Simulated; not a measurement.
**Sr3Bi: from a guess to a relaxed structure**

Where does this trial cell of Sr3Bi go when cell and atoms are let free?

Method: DFT PBE, scalar-relativistic, plane waves, PAW.

### 1 The structure to begin with

Symmetry: Fm-3m, No. 225, cubic system. Conventional cell: a = 9.533 Å, b = 9.533 Å, c = 9.533 Å, α = 90.00°, β = 90.00°, γ = 90.00°. Sr (site symmetry -43m) has 4 Sr at 4.13 Å and 4 Bi at 4.13 Å as nearest neighbours. Sr (site symmetry m-3m) has 8 Sr at 4.13 Å as nearest neighbours. Bi (site symmetry m-3m) has 8 Sr at 4.13 Å as nearest neighbours.

As a file:

```
CELL_PARAMETERS angstrom
0.00000 4.76649 4.76649
4.76649 0.00000 4.76649
4.76649 4.76649 0.00000
ATOMIC_POSITIONS crystal
Sr 0.25000 0.25000 0.25000
Sr 0.75000 0.75000 0.75000
Sr 0.00000 0.00000 0.00000
Bi 0.50000 0.50000 0.50000
```

Recipe of the guess: random cell by space group and Wyckoff sites (Fm-3m, No. 225). Lengths come from tabulated atomic sizes and are only a guess.

### 2 Probe: one point on a coarse mesh

input.yaml reads:

```yaml
crystal:
  lattice:
    - [0.0, 4.76648608, 4.76648608]
    - [4.76648608, 0.0, 4.76648608]
    - [4.76648608, 4.76648608, 0.0]
  atoms:
    - { symbol: Sr, position: [0.25, 0.25, 0.25] }
    - { symbol: Sr, position: [0.75, 0.75, 0.75] }
    - { symbol: Sr, position: [0.0, 0.0, 0.0] }
    - { symbol: Bi, position: [0.5, 0.5, 0.5] }
basis:
  ecutwfc: 420
kpoints:
  mp_grid: { grid: [4, 4, 4] }
hamiltonian:
  xc: pbe
scf:
  occupations: { method: gaussian, width: 0.1 }
  lower_state_search: "off"
output:
  forces: true
  stress: true
  eigenvalues: true
```

Command:

```sh
$ dft run input.yaml --threads 1 --pin off --max-ram 2560MiB --backend cpu --events-out ev --progress --plain --runs-dir out
```

What it wrote:

```text
Warning: RAYON_NUM_THREADS=1 ignored (pool sized by the plan → 1); use --threads N
Engine: dft, aarch64-unknown-linux-gnu
Pseudopotentials: kind: paw
Pseudopotential: Sr, paw, valence charge 10, recommended cutoff 420 eV (normal), Sr.paw
Pseudopotential: Bi, paw, valence charge 15, recommended cutoff 420 eV (normal), Bi.paw
Functional definition: PBE
  parameter kappa = 0.804
  parameter beta = 0.06672455060314922
  exchange = pbe_x(kappa = kappa, mu = beta*pi^2/3)
  correlation = pbe_c(beta = beta)
Crystal: 4 atoms, lattice volume = 216.583 Å³
Basis set: ecut = 420 eV, 4279 PW (Γ), exchange–correlation on 96×96×96 points (8 copies of the dense FFT grid, shifted against one another)
Bands: 27, of which v1, the nominal top of the filled ones, is band 23 counted from 1 (22 counted from 0)
Symmetry: 48 space group operations
Space group: Fm-3m (ITA 225), of the structure as read, at distance tolerance 6.0e-5 Å
k-points: 8 of 64
Non-local potential: Sr, projectors of the file, l = 0: 3, l = 1: 2, l = 2: 2
Non-local potential: Bi, projectors of the file, l = 0: 2, l = 1: 2, l = 2: 2, l = 3: 2
PAW form: soft (Blöchl's): semilocal exchange-correlation on the pseudo side does not see the compensation charge
PAW one-centre angular grid: Sr, 110 points (default); XC on 64 Gauss nodes
PAW one-centre angular grid: Bi, 590 points (default); XC on 64 Gauss nodes
Initial density: superposition of atomic densities (neutral atoms: chi_scale 0, normalization atom), corrected by the library's trained network
Initial wavefunctions: pseudopotential atomic-orbital guess
Functional: x = pbe(κ = 0.804, μ = 0.2195149727645171), c = pbe(β = 0.06672455060314922)
SCF iter   1: F=—  HF=-23029.806694 eV  |F-HF|=—  |Δ(HF+E_count)|=         —  Δρ=1.16e-3  dr2=5.26e-3  ethr=1.77e-3  ⟨swp⟩=10.2  Hψ=1136  notcnv=0
preconditioner: auto → Kerker (q_TF=auto, 2.100 Å⁻¹)  [metal: Δε(μ)=0.092 eV  Ē_g=2.270 eV  σ=0.100 eV  W_gap=0.41  n_scr=26 (ndim 8)  ℏωp=7.6 eV  f_vac=0.000  D(μ)=5.75/eV (n_scr^D=50)]
SCF iter   2: F=—  HF=-23029.806890 eV  |F-HF|=—  |Δ(HF+E_count)|=   1.96e-4  Δρ=6.61e-4  dr2=2.27e-3  ethr=1.17e-5  ⟨swp⟩=3.0  Hψ=456  notcnv=0
SCF iter   3: F=—  HF=-23029.806831 eV  |F-HF|=—  |Δ(HF+E_count)|=   5.82e-5  Δρ=2.65e-4  dr2=1.03e-4  ethr=5.04e-6  ⟨swp⟩=3.0  Hψ=407  notcnv=0
SCF iter   4: F=—  HF=-23029.806791 eV  |F-HF|=—  |Δ(HF+E_count)|=   4.08e-5  Δρ=1.25e-4  dr2=2.36e-5  ethr=2.30e-7  ⟨swp⟩=2.0  Hψ=368  notcnv=0
SCF iter   5: F=—  HF=-23029.806680 eV  |F-HF|=—  |Δ(HF+E_count)|=   1.10e-4  Δρ=2.44e-5  dr2=1.45e-6  ethr=5.24e-8  ⟨swp⟩=2.0  Hψ=372  notcnv=0
SCF iter   6: F=—  HF=-23029.806680 eV  |F-HF|=—  |Δ(HF+E_count)|=   1.90e-7  Δρ=1.08e-5  dr2=2.96e-7  ethr=3.23e-9  ⟨swp⟩=2.4  Hψ=311  notcnv=0
SCF iter   7: F=-23029.806680 eV  HF=-23029.806680 eV  |F-HF|=1.35e-8  |Δ(HF+E_count)|=   3.11e-8  Δρ=3.16e-6  dr2=2.37e-8  ethr=2.22e-10  ⟨swp⟩=8.9  Hψ=1070  notcnv=0
SCF 1 converged in 7 iterations: F = -23029.806680 eV  dr2 = 2.37e-8
SCF converged after 7 iterations
Free energy (F): -23029.806680 eV
Harris-Foulkes:  -23029.806680 eV  (|F-HF|=1.35e-8)
Internal energy: -23029.777995 eV  (E = F + TS)
E sigma→0 (E₀):  -23029.792338 eV
Entropy (-TS):   -0.028686 eV (-7.171 meV/atom)
Fermi energy:    5.307151 eV
--- Per-component energies (eV) ---
  E_band       = -581.207266
  E_kinetic    = 1021.348523
  E_local      = -4203.578104  (includes V_loc(G=0)·N_el)
  E_nonlocal   = 1166.764120
  E_hartree    = 1230.775831
  E_xc         = -662.557649
  E_vxc        = -618.798917  (∫ρ·V_xc dr)
  E_paw        = -18747.413363  (= ΣΔE_a)
  E_vpaw       = -408.493524  (= ΣTr[D̂ρ^β])
  E_aug_tail   = -0.000440  (compensation charges beyond the density's cutoff)
  E_ewald      = -2835.116913
  E_smearing   = -0.028686  (= −TS)
  E_closure    = 0.000000  (closes the sum)
  Σ components = -23029.806680   (vs F -23029.806680, Δ=0.00e0)
--- Forces (eV/Å), atoms counted from 1 ---
  atom   1  Sr     0.00000000    -0.00000000    -0.00000000
  atom   2  Sr    -0.00000000    -0.00000000    -0.00000000
  atom   3  Sr    -0.00000000     0.00000000    -0.00000000
  atom   4  Bi     0.00000000    -0.00000000    -0.00000000
  max |Σ_I F_I| component: 6.36e-18 eV/Å
--- Stress (GPa, compression-positive) ---
       -2.646616      -0.000000       0.000000
        0.000000      -2.646616       0.000000
        0.000000       0.000000      -2.646616
  P = ⅓ Tr σ = -2.6466 GPa (-26.466 kbar)
--- Band table (eV; the first three rows and the last of 8) ---
  k-point 0: bands = ["-31.7125", "-31.6310", "-31.6296", "-17.0852", "-17.0852", "-17.0852", "-17.0790", "-17.0790", "-13.7078", "-13.7078", "-13.7078", "-13.6027", "-13.6027", "-13.6027", "-13.5571", "-13.5571", "-13.5571", "-4.7847", "2.7889", "3.8668", "3.8668", "3.8668", "5.5635", "5.5635", "6.0317", "6.0317", "6.0317"]
  k-point 1: bands = ["-31.7120", "-31.6311", "-31.6300", "-17.0852", "-17.0852", "-17.0851", "-17.0790", "-17.0790", "-13.7127", "-13.7127", "-13.7088", "-13.5967", "-13.5967", "-13.5886", "-13.5718", "-13.5584", "-13.5584", "-4.7655", "2.5345", "3.8223", "3.8223", "4.4152", "5.7422", "5.7422", "5.8119", "6.0998", "6.0998"]
  k-point 2: bands = ["-31.7116", "-31.6309", "-31.6306", "-17.0851", "-17.0851", "-17.0850", "-17.0790", "-17.0790", "-13.7171", "-13.7171", "-13.7065", "-13.5914", "-13.5909", "-13.5909", "-13.5728", "-13.5598", "-13.5598", "-4.7466", "2.4373", "3.7835", "3.7835", "4.5124", "5.5700", "5.9336", "5.9336", "6.2065", "6.2065"]
  k-point 7: bands = ["-31.7113", "-31.6309", "-31.6309", "-17.0851", "-17.0850", "-17.0850", "-17.0790", "-17.0790", "-13.7297", "-13.7093", "-13.7093", "-13.6081", "-13.5741", "-13.5737", "-13.5687", "-13.5687", "-13.5655", "-4.7376", "3.0631", "3.0631", "3.4042", "4.6536", "5.7581", "5.7581", "6.0482", "6.4822", "6.6470"]
```

Run time: 2.7 s. Hardware: 1 thread of Arm Neoverse V1, shared host; peak memory 0.42 GiB.

The probe gives pressure -2.6 GPa, largest force 0.00 eV/Å, gap on this mesh none (metal). A guess like this is first relaxed loosely on the coarse mesh.

### 3 A loose first relaxation

input.yaml: that of step 2 with these lines changed.

```diff
@@ -23 +23,6 @@
   eigenvalues: true
+relax:
+  adjacent_minimum: "off"
+  f_tol: 0.04
+  max_steps: 70
+  cell: { stress_tol: 0.4 }
```

Command:

```sh
$ dft run input.yaml --threads 1 --pin off --max-ram 2560MiB --backend cpu --events-out ev --progress --plain --runs-dir out
```

What it wrote:

```text
Warning: RAYON_NUM_THREADS=1 ignored (pool sized by the plan → 1); use --threads N
[... 9 set-up lines as earlier in the session ...]
Crystal: 4 atoms, lattice volume = 216.583 Å³
Basis set: ecut = 420 eV, 4279 PW (Γ), exchange–correlation on 96×96×96 points (8 copies of the dense FFT grid, shifted against one another)
Bands: 27, of which v1, the nominal top of the filled ones, is band 23 counted from 1 (22 counted from 0)
[... 2 set-up lines as earlier in the session ...]
k-points: 8 of 64
[... 8 set-up lines as earlier in the session ...]
SCF iter   1: F=—  HF=-23029.806694 eV  |F-HF|=—  |Δ(HF+E_count)|=         —  Δρ=1.16e-3  dr2=5.26e-3  ethr=1.77e-3  ⟨swp⟩=10.2  Hψ=1136  notcnv=0
preconditioner: auto → Kerker (q_TF=auto, 2.100 Å⁻¹)  [metal: Δε(μ)=0.092 eV  Ē_g=2.270 eV  σ=0.100 eV  W_gap=0.41  n_scr=26 (ndim 8)  ℏωp=7.6 eV  f_vac=0.000  D(μ)=5.75/eV (n_scr^D=50)]
SCF iter   2: F=—  HF=-23029.806890 eV  |F-HF|=—  |Δ(HF+E_count)|=   1.96e-4  Δρ=6.61e-4  dr2=2.27e-3  ethr=1.17e-5  ⟨swp⟩=3.0  Hψ=456  notcnv=0
SCF iter   3: F=—  HF=-23029.806831 eV  |F-HF|=—  |Δ(HF+E_count)|=   5.82e-5  Δρ=2.65e-4  dr2=1.03e-4  ethr=5.04e-6  ⟨swp⟩=3.0  Hψ=407  notcnv=0
SCF iter   4: F=—  HF=-23029.806791 eV  |F-HF|=—  |Δ(HF+E_count)|=   4.08e-5  Δρ=1.25e-4  dr2=2.36e-5  ethr=2.30e-7  ⟨swp⟩=2.0  Hψ=368  notcnv=0
SCF iter   5: F=—  HF=-23029.806680 eV  |F-HF|=—  |Δ(HF+E_count)|=   1.10e-4  Δρ=2.44e-5  dr2=1.45e-6  ethr=5.24e-8  ⟨swp⟩=2.0  Hψ=372  notcnv=0
SCF iter   6: F=—  HF=-23029.806680 eV  |F-HF|=—  |Δ(HF+E_count)|=   1.90e-7  Δρ=1.08e-5  dr2=2.96e-7  ethr=3.23e-9  ⟨swp⟩=2.4  Hψ=311  notcnv=0
SCF iter   7: F=-23029.806680 eV  HF=-23029.806680 eV  |F-HF|=1.35e-8  |Δ(HF+E_count)|=   3.11e-8  Δρ=3.16e-6  dr2=2.37e-8  ethr=2.22e-10  ⟨swp⟩=8.9  Hψ=1070  notcnv=0
SCF 1 converged in 7 iterations: F = -23029.806680 eV  dr2 = 2.37e-8
relax step   1: F+E_penalty+E_count = -23029.80668045 eV  Δ(F+E_penalty+E_count) = +0.000e0 eV  max|allowed force component| = 8.095e-18 eV/Å  Δτ_max = 0.0000 Å  P = -2.647 GPa  Ω = 216.583 Å³  (7 SCF iters, dr2 threshold 1.00e-7 eV, accepted)
Crystal: 4 atoms, lattice volume = 198.946 Å³
Basis set: ecut = 420 eV, 3839 PW (Γ), exchange–correlation on 96×96×96 points (8 copies of the dense FFT grid, shifted against one another)
Initial density: handed on by an earlier stage of this run
Initial wavefunctions: those handed on with the density
iter 1 solved again at ethr=1.61e-4 eV; its pass at ethr=3.10e-3 eV (dr2=7.25e-2 eV) is discarded
SCF iter   1: F=—  HF=-23030.083535 eV  |F-HF|=—  |Δ(HF+E_count)|=         —  Δρ=2.78e-3  dr2=7.73e-2  ethr=1.61e-4  ⟨swp⟩=1.5  Hψ=1207  notcnv=0
preconditioner: auto → Kerker (q_TF=auto, 2.130 Å⁻¹)  [metal: Δε(μ)=0.088 eV  Ē_g=2.248 eV  σ=0.100 eV  W_gap=0.42  n_scr=26 (ndim 8)  ℏωp=7.9 eV  f_vac=0.000  D(μ)=6.85/eV (n_scr^D=58)]
SCF iter   2: F=—  HF=-23030.069245 eV  |F-HF|=—  |Δ(HF+E_count)|=   1.43e-2  Δρ=1.55e-3  dr2=2.30e-2  ethr=1.61e-4  ⟨swp⟩=2.0  Hψ=247  notcnv=0
SCF iter   3: F=—  HF=-23030.063294 eV  |F-HF|=—  |Δ(HF+E_count)|=   5.95e-3  Δρ=3.36e-4  dr2=3.66e-4  ethr=5.10e-5  ⟨swp⟩=2.0  Hψ=252  notcnv=0
SCF iter   4: F=—  HF=-23030.063224 eV  |F-HF|=—  |Δ(HF+E_count)|=   7.02e-5  Δρ=1.38e-4  dr2=6.77e-5  ethr=8.13e-7  ⟨swp⟩=3.1  Hψ=354  notcnv=0
SCF iter   5: F=—  HF=-23030.063221 eV  |F-HF|=—  |Δ(HF+E_count)|=   3.09e-6  Δρ=2.55e-5  dr2=3.85e-6  ethr=1.50e-7  ⟨swp⟩=3.0  Hψ=391  notcnv=0
SCF iter   6: F=-23030.063220 eV  HF=-23030.063220 eV  |F-HF|=8.25e-8  |Δ(HF+E_count)|=   4.32e-7  Δρ=6.27e-6  dr2=2.04e-7  ethr=8.89e-10  ⟨swp⟩=10.1  Hψ=1155  notcnv=0
SCF 2 converged in 6 iterations: F = -23030.063220 eV  dr2 = 2.04e-7
relax step   2: F+E_penalty+E_count = -23030.06322027 eV  Δ(F+E_penalty+E_count) = -2.565e-1 eV  max|allowed force component| = 8.529e-18 eV/Å  Δτ_max = 0.0000 Å  P = -1.970 GPa  Ω = 198.946 Å³  energy of the carried Pulay correction = +6.512e-4 eV  (6 SCF iters, dr2 threshold 4.00e-7 eV, accepted)
Crystal: 4 atoms, lattice volume = 170.490 Å³
Basis set: ecut = 420 eV, 3383 PW (Γ), exchange–correlation on 96×96×96 points (8 copies of the dense FFT grid, shifted against one another)
iter 1 solved again at ethr=4.77e-4 eV; its pass at ethr=3.10e-3 eV (dr2=2.15e-1 eV) is discarded
SCF iter   1: F=—  HF=-23030.345956 eV  |F-HF|=—  |Δ(HF+E_count)|=         —  Δρ=5.39e-3  dr2=2.18e-1  ethr=4.77e-4  ⟨swp⟩=1.0  Hψ=1318  notcnv=0
preconditioner: auto → Resta (q_TF=auto, 2.185 Å⁻¹)  ε∞=13.3  [insulator: Δε(μ)=0.197 eV  Ē_g=2.432 eV  σ=0.100 eV  W_gap=0.81  n_scr=26 (ndim 8)  ℏωp=8.5 eV  f_vac=0.000  D(μ)=3.18/eV (n_scr^D=14)  ε∞_Penn≈13.3]
SCF iter   2: F=—  HF=-23030.296633 eV  |F-HF|=—  |Δ(HF+E_count)|=   4.93e-2  Δρ=2.79e-3  dr2=5.28e-2  ethr=4.77e-4  ⟨swp⟩=2.0  Hψ=247  notcnv=0
SCF iter   3: F=—  HF=-23030.281668 eV  |F-HF|=—  |Δ(HF+E_count)|=   1.50e-2  Δρ=5.78e-4  dr2=6.89e-4  ethr=1.17e-4  ⟨swp⟩=2.1  Hψ=259  notcnv=0
SCF iter   4: F=—  HF=-23030.281883 eV  |F-HF|=—  |Δ(HF+E_count)|=   2.15e-4  Δρ=2.19e-4  dr2=1.14e-4  ethr=1.53e-6  ⟨swp⟩=3.0  Hψ=329  notcnv=0
SCF iter   5: F=—  HF=-23030.281760 eV  |F-HF|=—  |Δ(HF+E_count)|=   1.23e-4  Δρ=3.67e-5  dr2=4.84e-6  ethr=2.52e-7  ⟨swp⟩=2.6  Hψ=354  notcnv=0
SCF iter   6: F=-23030.281759 eV  HF=-23030.281759 eV  |F-HF|=9.01e-8  |Δ(HF+E_count)|=   1.54e-7  Δρ=7.15e-6  dr2=2.09e-7  ethr=8.89e-10  ⟨swp⟩=9.9  Hψ=1203  notcnv=0
SCF 3 converged in 6 iterations: F = -23030.281759 eV  dr2 = 2.09e-7
relax step   3: F+E_penalty+E_count = -23030.28175934 eV  Δ(F+E_penalty+E_count) = -2.185e-1 eV  max|allowed force component| = 3.759e-17 eV/Å  Δτ_max = 0.0000 Å  P = -0.182 GPa  Ω = 170.490 Å³  energy of the carried Pulay correction = +1.828e-3 eV  (6 SCF iters, dr2 threshold 4.00e-7 eV, accepted)
Basis set: ecut = 420 eV, 3383 PW (Γ), exchange–correlation on 90×90×90 points (8 copies of the dense FFT grid, shifted against one another)
Initial wavefunctions: pseudopotential atomic-orbital guess (no wavefunctions were taken with the density)
iter 1 solved again at ethr=4.25e-7 eV; its pass at ethr=3.10e-3 eV (dr2=1.91e-4 eV) is discarded
SCF iter   1: F=—  HF=-23030.280150 eV  |F-HF|=—  |Δ(HF+E_count)|=         —  Δρ=1.22e-4  dr2=4.89e-6  ethr=4.25e-7  ⟨swp⟩=4.2  Hψ=1885  notcnv=0
preconditioner: auto → Resta (q_TF=auto, 2.185 Å⁻¹)  ε∞=12.2  [insulator: Δε(μ)=0.213 eV  Ē_g=2.553 eV  σ=0.100 eV  W_gap=0.83  n_scr=26 (ndim 8)  ℏωp=8.5 eV  f_vac=0.000  D(μ)=2.73/eV (n_scr^D=14)  ε∞_Penn≈12.2]
SCF iter   2: F=—  HF=-23030.280150 eV  |F-HF|=—  |Δ(HF+E_count)|=   1.34e-7  Δρ=6.16e-5  dr2=1.06e-6  ethr=1.09e-8  ⟨swp⟩=2.1  Hψ=375  notcnv=0
SCF iter   3: F=—  HF=-23030.280272 eV  |F-HF|=—  |Δ(HF+E_count)|=   1.22e-4  Δρ=8.71e-6  dr2=3.74e-8  ethr=2.37e-9  ⟨swp⟩=2.0  Hψ=368  notcnv=0
SCF iter   4: F=—  HF=-23030.280272 eV  |F-HF|=—  |Δ(HF+E_count)|=   4.33e-8  Δρ=1.05e-6  dr2=2.59e-9  ethr=8.31e-11  ⟨swp⟩=2.0  Hψ=263  notcnv=0
SCF iter   5: F=-23030.280272 eV  HF=-23030.280272 eV  |F-HF|=1.09e-11  |Δ(HF+E_count)|=  2.47e-10  Δρ=2.65e-7  dr2=2.08e-10  ethr=5.69e-12  ⟨swp⟩=5.0  Hψ=806  notcnv=0
SCF 4 converged in 5 iterations: F = -23030.280272 eV  dr2 = 2.08e-10
relax step   4: F+E_penalty+E_count = -23030.28027188 eV  Δ(F+E_penalty+E_count) = +1.487e-3 eV  max|allowed force component| = 6.245e-17 eV/Å  Δτ_max = 0.0000 Å  P = -0.186 GPa  Ω = 170.490 Å³  stress off target by 1.86e-1 GPa  SCF on the basis re-selected at this cell (its energy is not comparable with the rows above)  (5 SCF iters)
basis re-selected at this cell: Δ(F+E_penalty+E_count) = +1.487e-3 eV, ΔP = -0.004 GPa vs the last step (what re-selecting the basis moved, of the pressure what is left beyond the Pulay correction that the steps carried, after the strain that the cell walked since its last selection, with what the two solves' SCF thresholds leave and, on support functions, any second-order correction that the steps lacked; it is no measure of the basis error at this ecutwfc). The dense FFT grid was sized anew with the basis: this SCF ran on 45×45×45 points, the steps before it on 48×48×48, so part of this shift can come from that change (see relax.cell in the input reference). This SCF's stress stands 1.86e-1 GPa from its target on what of the cell is left free (relax.cell.stress_tol is 4.00e-1 GPa) and its largest allowed force component is 6.25e-17 eV/Å (relax.f_tol is 4.00e-2 eV/Å): within both
SCF converged after 5 iterations
Free energy (F): -23030.280272 eV
Harris-Foulkes:  -23030.280272 eV  (|F-HF|=1.09e-11)
Internal energy: -23030.266604 eV  (E = F + TS)
E sigma→0 (E₀):  -23030.273438 eV
Entropy (-TS):   -0.013668 eV (-3.417 meV/atom)
Fermi energy:    7.471531 eV
--- Per-component energies (eV) ---
  E_band       = -481.646813
  E_kinetic    = 1030.165622
  E_local      = -3839.012551  (includes V_loc(G=0)·N_el)
  E_nonlocal   = 1166.743469
  E_hartree    = 1096.757283
  E_xc         = -666.476708
  E_vxc        = -624.256253  (∫ρ·V_xc dr)
  E_paw        = -18747.918588  (= ΣΔE_a)
  E_vpaw       = -408.800883  (= ΣTr[D̂ρ^β])
  E_aug_tail   = -0.000448  (compensation charges beyond the density's cutoff)
  E_ewald      = -3070.524684
  E_smearing   = -0.013668  (= −TS)
  E_closure    = 0.000000  (closes the sum)
  Σ components = -23030.280272   (vs F -23030.280272, Δ=0.00e0)
--- Forces (eV/Å), atoms counted from 1 ---
  atom   1  Sr    -0.00000000    -0.00000000    -0.00000000
  atom   2  Sr     0.00000000     0.00000000     0.00000000
  atom   3  Sr    -0.00000000    -0.00000000    -0.00000000
  atom   4  Bi     0.00000000     0.00000000     0.00000000
  max |Σ_I F_I| component: 4.63e-17 eV/Å
--- Stress (GPa, compression-positive) ---
       -0.185779      -0.000000      -0.000000
       -0.000000      -0.185779      -0.000000
       -0.000000      -0.000000      -0.185779
  P = ⅓ Tr σ = -0.1858 GPa (-1.858 kbar)
--- Band table (eV; the first three rows and the last of 8) ---
  k-point 0: bands = ["-29.2600", "-29.0649", "-29.0599", "-15.1034", "-15.1034", "-15.1034", "-15.0911", "-15.0911", "-11.3271", "-11.3271", "-11.3271", "-11.1098", "-11.1098", "-11.1098", "-11.0013", "-11.0013", "-11.0013", "-3.0493", "4.9750", "5.4985", "5.4985", "5.4985", "7.2887", "7.2887", "8.2188", "8.2188", "8.2188"]
  k-point 1: bands = ["-29.2584", "-29.0652", "-29.0612", "-15.1033", "-15.1033", "-15.1029", "-15.0912", "-15.0912", "-11.3393", "-11.3393", "-11.3332", "-11.0949", "-11.0949", "-11.0751", "-11.0363", "-11.0043", "-11.0043", "-2.9990", "4.2855", "5.4418", "5.4418", "6.6572", "7.6536", "7.6536", "7.9253", "8.2327", "8.2327"]
  k-point 2: bands = ["-29.2567", "-29.0647", "-29.0635", "-15.1031", "-15.1031", "-15.1023", "-15.0912", "-15.0912", "-11.3502", "-11.3502", "-11.3313", "-11.0823", "-11.0810", "-11.0810", "-11.0372", "-11.0077", "-11.0077", "-2.9500", "4.0613", "5.4023", "5.4023", "6.9400", "7.7435", "8.1157", "8.1157", "8.2502", "8.2502"]
  k-point 7: bands = ["-29.2556", "-29.0646", "-29.0646", "-15.1028", "-15.1026", "-15.1026", "-15.0912", "-15.0911", "-11.3842", "-11.3350", "-11.3350", "-11.1264", "-11.0362", "-11.0345", "-11.0274", "-11.0274", "-11.0255", "-2.9305", "4.7270", "4.7270", "5.2087", "6.6087", "7.8043", "7.8043", "8.6190", "8.6505", "8.7660"]
--- Relaxed structure (3 steps of the walk, 3 accepted, 1 SCFs on fresh bases) ---
  F+E_penalty+E_count = -23030.28027188 eV   max|allowed force component| = 6.245e-17 eV/Å   (the final SCF, on the basis selected at the relaxed cell)
  cell:  # Å, volume = 170.4905 Å³
    - [1.5795653301976324e-33, 4.401054116365161, 4.401054116365161]
    - [4.401054116365161, 4.649526980017226e-34, 4.401054116365161]
    - [4.401054116365161, 4.401054116365161, 1.9298721574592045e-33]
  atoms:
    - { symbol: Sr, position: [0.25, 0.25, 0.25] }
    - { symbol: Sr, position: [0.75, 0.75, 0.75] }
    - { symbol: Sr, position: [4.200373072988224e-35, -3.4388211677869774e-35, -6.431101969743517e-35] }
    - { symbol: Bi, position: [0.5, 0.5, 0.5] }
```

Run time: 11 s. Hardware: 1 thread of Arm Neoverse V1, shared host; peak memory 0.43 GiB.

Step by step:

```
step  energy from step 1 (eV/cell)  largest force component (eV/Å)  pressure (GPa)  volume (Å³)
   1                        0.0000                          0.0000           -2.65       216.58
   2                       -0.2565                          0.0000           -1.97       198.95
   3                       -0.4751                          0.0000           -0.18       170.49
   4                       -0.4736                          0.0000           -0.19       170.49
```

Step 1 is the start. Step 4 repeats the geometry before it on a plane-wave basis chosen anew for that cell, so its energy need not be comparable with the rows above.

Lengths and angles in the start's conventional setting:

|  | before | after | change |
| --- | --- | --- | --- |
| a (Å) | 9.533 | 8.802 | -7.7 % |
| b (Å) | 9.533 | 8.802 | -7.7 % |
| c (Å) | 9.533 | 8.802 | -7.7 % |
| volume (Å³/atom) | 54.15 | 42.62 | -21.3 % |
| shortest distance (Å) | 4.128 | 3.811 | -7.7 % |
| space group (0.01 Å) | Fm-3m | Fm-3m | same |

The run keeps the 48 symmetry operations of the start, so it could not have lowered the symmetry.

(Part 1 of 2 ends here.)
